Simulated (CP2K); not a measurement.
# CH7BGeO (SMILES B[O][GeH2][CH3]): PM3

What is the energy change on altering one bond length of CH7BGeO at PM3? 

Program for the calculation: CP2K 2026.2.

4 further runs of the same task are left out: 2 that didn't finish, 2 set aside as unsound or not needed.

## (1) The structure to begin with

CH7BGeO: 11 atoms, total charge 0, spin state singlet. SMILES: `B[O][GeH2][CH3]`. Geometry: a rough force-field guess. This is one conformer, not always the lowest.

Bond lengths: B1–O2 1.427 Å, O2–Ge3 1.770 Å, Ge3–C4 1.928 Å, B1–H5 1.232 Å, B1–H6 1.200 Å, Ge3–H7 1.604 Å, Ge3–H8 1.547 Å, C4–H9 1.041 Å, C4–H10 1.090 Å, C4–H11 1.184 Å. Some angles: B1–O2–Ge3 103.2°, O2–Ge3–C4 113.4°, O2–B1–H5 119.8°, O2–B1–H6 123.2°, O2–Ge3–H7 111.2°, O2–Ge3–H8 110.7°, C4–Ge3–H7 107.1°, C4–Ge3–H8 109.4°, Ge3–C4–H9 111.0°, Ge3–C4–H10 108.8°.

## (2) Energy and forces at PM3

File mol.inp:

```
&GLOBAL
 PROJECT_NAME mol
 RUN_TYPE ENERGY_FORCE
 PRINT_LEVEL MEDIUM
&END GLOBAL

&FORCE_EVAL
 METHOD Quickstep
 &DFT
  &QS
   METHOD PM3
   EPS_DEFAULT 1.0E-10
   &SE
    &COULOMB
     CUTOFF [angstrom] 50
     RC_RANGE [angstrom] 0
    &END COULOMB
    &EXCHANGE
     CUTOFF [angstrom] 50
     RC_RANGE [angstrom] 0
    &END EXCHANGE
   &END SE
  &END QS
  &POISSON
   PERIODIC NONE
   POISSON_SOLVER ANALYTIC
  &END POISSON
  &SCF
   SCF_GUESS ATOMIC
   EPS_SCF 1.0E-07
   MAX_SCF 40
   &OT
    MINIMIZER DIIS
    PRECONDITIONER FULL_ALL
   &END OT
   &OUTER_SCF
    EPS_SCF 1.0E-07
    MAX_SCF 5
   &END OUTER_SCF
  &END SCF
  &PRINT
   &MOMENTS
    PERIODIC F
    REFERENCE COM
    MAX_MOMENT 1
   &END MOMENTS
   &MO_CUBES
    NLUMO 5
    NHOMO -1
    WRITE_CUBE F
   &END MO_CUBES
   &HIRSHFELD OFF
   &END HIRSHFELD
  &END PRINT
 &END DFT
 &SUBSYS
  &CELL
   ABC 19 20.4 19.4
   PERIODIC NONE
  &END CELL
  &COORD
   B      8.476550    11.466850    10.303700
   O      8.221450    10.210050    10.929500
   Ge     9.628150     9.237650    10.472300
   C      9.577950     8.633450     8.642400
   H      8.009750    11.701950     9.187600
   H      8.978150    12.394950    10.874800
   H     10.990250    10.064550    10.658800
   H      9.776750     8.017550    11.411600
   H     10.381650     8.005050     8.435000
   H      9.475350     9.499250     7.988400
   H      8.561650     8.032750     8.553300
  &END COORD
 &END SUBSYS
 &PRINT
  &FORCES ON
  &END FORCES
 &END PRINT
&END FORCE_EVAL
```

The run is started by

```sh
$ OMP_NUM_THREADS=1 cp2k.psmp -i mol.inp -o mol.out
```

Log:

```text
CP2K| version string:                                       CP2K version 2026.2
[...]
 GLOBAL| Method name                                                        CP2K
[...]
 GLOBAL| Run type                                                   ENERGY_FORCE
[...]
                             - Atoms:                                         11
[...]
                             - Spherical basis functions:                     23
[...]
 Number of electrons:                                                         24
[...]
     1 OT DIIS     0.15E+00    0.1     0.42018404       -20.3224304745 -2.03E+01
[...]
    16 OT DIIS     0.15E+00    0.0     0.00000004       -24.4705392168 -2.49E-12
  *** SCF run converged in    16 steps ***
  Core-core repulsion energy [eV]:                           1299.31977589713051
  Core Hamiltonian energy [eV]:                             -1026.71372672781331
  Two-electron integral energy [eV]:                        -1876.96656995091485
  Electronic energy [eV]:                                   -1965.19701170327085
  Total energy [eV]:                                         -665.87723580614011
  Atomic reference energy [eV]:                               663.78510792759641
  Heat of formation [kcal/mol]:                               -48.24561883609785
[...]
 SE_DIPOLE| Moment [Debye]         -1.61319991       0.69041867       0.94799742
 SE_DIPOLE| Derivative [a.u.]       0.00000000       0.00000000       0.00000000
 *** WARNING in qs_scf_post_se.F:140 :: Printing of MO cube files not ***
 *** implemented for Semi-Empirical method.                           ***
 ENERGY| Total FORCE_EVAL ( QS ) energy [hartree]            -24.470539216832464
 FORCES| Atomic forces [hartree/bohr]
 FORCES|   Atom     x               y               z               |f|
 FORCES|      1 -2.38028929E-02 -9.59789527E-03  4.66044022E-04   2.56693300E-02
 FORCES|      2 -6.14336676E-03  3.69392658E-02 -9.16019864E-03   3.85507400E-02
 FORCES|      3  4.58251398E-02 -1.07811927E-02  1.87921733E-02   5.06884931E-02
 FORCES|      4 -7.34561603E-02 -3.75900711E-03  4.35536367E-03   7.36811157E-02
 FORCES|      5  7.35686445E-03 -2.94762211E-03  1.16098867E-02   1.40570765E-02
 FORCES|      6  1.19735379E-03 -3.24880136E-03 -9.21319837E-06   3.46243430E-03
 FORCES|      7 -1.85475588E-02 -1.16168492E-02 -2.46079129E-03   2.20231382E-02
 FORCES|      8 -2.20906171E-03  6.52061153E-03 -5.28612156E-03   8.67994295E-03
 FORCES|      9  2.44782515E-02 -1.80276424E-02 -1.28265238E-02   3.29954603E-02
 FORCES|     10  4.60088098E-03 -3.82916449E-03 -4.02048803E-03   7.21075103E-03
 FORCES|     11  4.07005499E-02  2.03482972E-02 -1.46013119E-03   4.55271342E-02
 FORCES| Sum     1.31838984E-16  2.91433544E-16  8.32667268E-17
 FORCES| Total atomic force                                       3.30527421E-16
[...]
```

Wall time 3.6 s (1 thread of Intel Xeon Platinum 8259CL at 2.50GHz (Skylake/Cascade Lake), shared host); peak memory 0.18 GiB.

## (3) The distorted shape, same level

File molecule.inp:

```
&global
   project molecule
   run_type ENERGY_FORCE
   print_level MEDIUM
&end global
&force_eval
   method Quickstep
   &dft
      charge 0
      multiplicity 1
      &qs
         method PM3
         eps_default 1.0E-10
         &se
            &coulomb
               cutoff [angstrom] 50
               rc_range [angstrom] 0
            &end coulomb
            &exchange
               cutoff [angstrom] 50
               rc_range [angstrom] 0
            &end exchange
         &end se
      &end qs
      &poisson
         periodic NONE
         poisson_solver ANALYTIC
      &end poisson
      &scf
         scf_guess ATOMIC
         eps_scf 1.0E-07
         max_scf 40
         &ot ON
            minimizer DIIS
            preconditioner FULL_ALL
         &end ot
         &outer_scf
            eps_scf 1.0E-07
            max_scf 5
         &end outer_scf
      &end scf
      # extra output
      &print
         &moments
            periodic F
            reference COM
            max_moment 1
         &end moments
         &mo_cubes
            nlumo 5
            nhomo -1
            write_cube F
         &end mo_cubes
         &hirshfeld OFF
         &end hirshfeld
      &end print
   &end dft
   # atoms, cell and kinds
   &subsys
      &cell
         abc [angstrom] 19 20.4 19.2
         periodic NONE
      &end cell
      &coord
         B      8.476550    11.460600    10.112182
         O      8.221450    10.203800    10.737982
         Ge     9.628150     9.231400    10.280782
         C      9.582971     8.687636     8.633918
         H      8.009750    11.695700     8.996081
         H      8.978150    12.388700    10.683282
         H     10.990250    10.058300    10.467282
         H      9.776750     8.011300    11.220082
         H     10.386671     8.059236     8.426518
         H      9.480371     9.553436     7.979918
         H      8.566671     8.086936     8.544818
      &end coord
   &end subsys
   # extra output
   &print
      &forces ON
      &end forces
   &end print
&end force_eval
```

The run is started by

```sh
$ OMP_NUM_THREADS=1 cp2k.psmp -i molecule.inp -o molecule.out
```

Log, shortened:

```text
CP2K| version string:                                       CP2K version 2026.2
[...]
 GLOBAL| Method name                                                        CP2K
[...]
 GLOBAL| Run type                                                   ENERGY_FORCE
[...]
                             - Atoms:                                         11
[...]
                             - Spherical basis functions:                     23
[...]
 Number of electrons:                                                         24
[...]
     1 OT DIIS     0.15E+00    0.0     0.42052742       -20.2799706464 -2.03E+01
[...]
    30 OT DIIS     0.15E+00    0.0     0.00000006       -24.4487497442 -1.14E-12
  *** SCF run converged in    30 steps ***
  Core-core repulsion energy [eV]:                           1323.54409303409739
  Core Hamiltonian energy [eV]:                             -1028.92350010509881
  Two-electron integral energy [eV]:                        -1919.80981406340334
  Electronic energy [eV]:                                   -1988.82840713680025
  Total energy [eV]:                                         -665.28431410270298
  Atomic reference energy [eV]:                               663.78510792759641
  Heat of formation [kcal/mol]:                               -34.57251845009774
[...]
 SE_DIPOLE| Moment [Debye]         -1.63506411       0.72918230       0.84763225
 SE_DIPOLE| Derivative [a.u.]       0.00000000       0.00000000       0.00000000
 *** WARNING in qs_scf_post_se.F:140 :: Printing of MO cube files not ***
 *** implemented for Semi-Empirical method.                           ***
 ENERGY| Total FORCE_EVAL ( QS ) energy [hartree]            -24.448749744214659
[...]
```

Wall time 3.9 s (1 thread of Intel Xeon Platinum 8259CL at 2.50GHz (Skylake/Cascade Lake), shared host); peak memory 0.19 GiB.

## (4) Outcome

Level: PM3.

| quantity | value |
| --- | --- |
| first shape: total energy | -24.47054 Eh |
| first shape: dipole moment | 1.99 D |
| first shape: heat of formation at this unrelaxed shape | -48.2 kcal/mol |
| first shape: largest force on an atom | 3.789 eV/Å |
| distorted shape: total energy | -24.44875 Eh |
| distorted shape: dipole moment | 1.98 D |
| distorted shape: heat of formation at this unrelaxed shape | -34.6 kcal/mol |
| distorted shape: largest force on an atom | 5.812 eV/Å |
| energy change with the Ge3–C4 bond shortened from 1.928 to 1.735 Å | 0.593 eV |

What this shows: With the Ge3–C4 bond shortened from 1.928 to 1.735 Å the energy rises by 0.59 eV (13.7 kcal/mol). The first shape isn't relaxed at this level, so the change isn't measured from a minimum. The largest force (first shape) is 3.79 eV/Å: the shape isn't a stationary point for this species at this level.
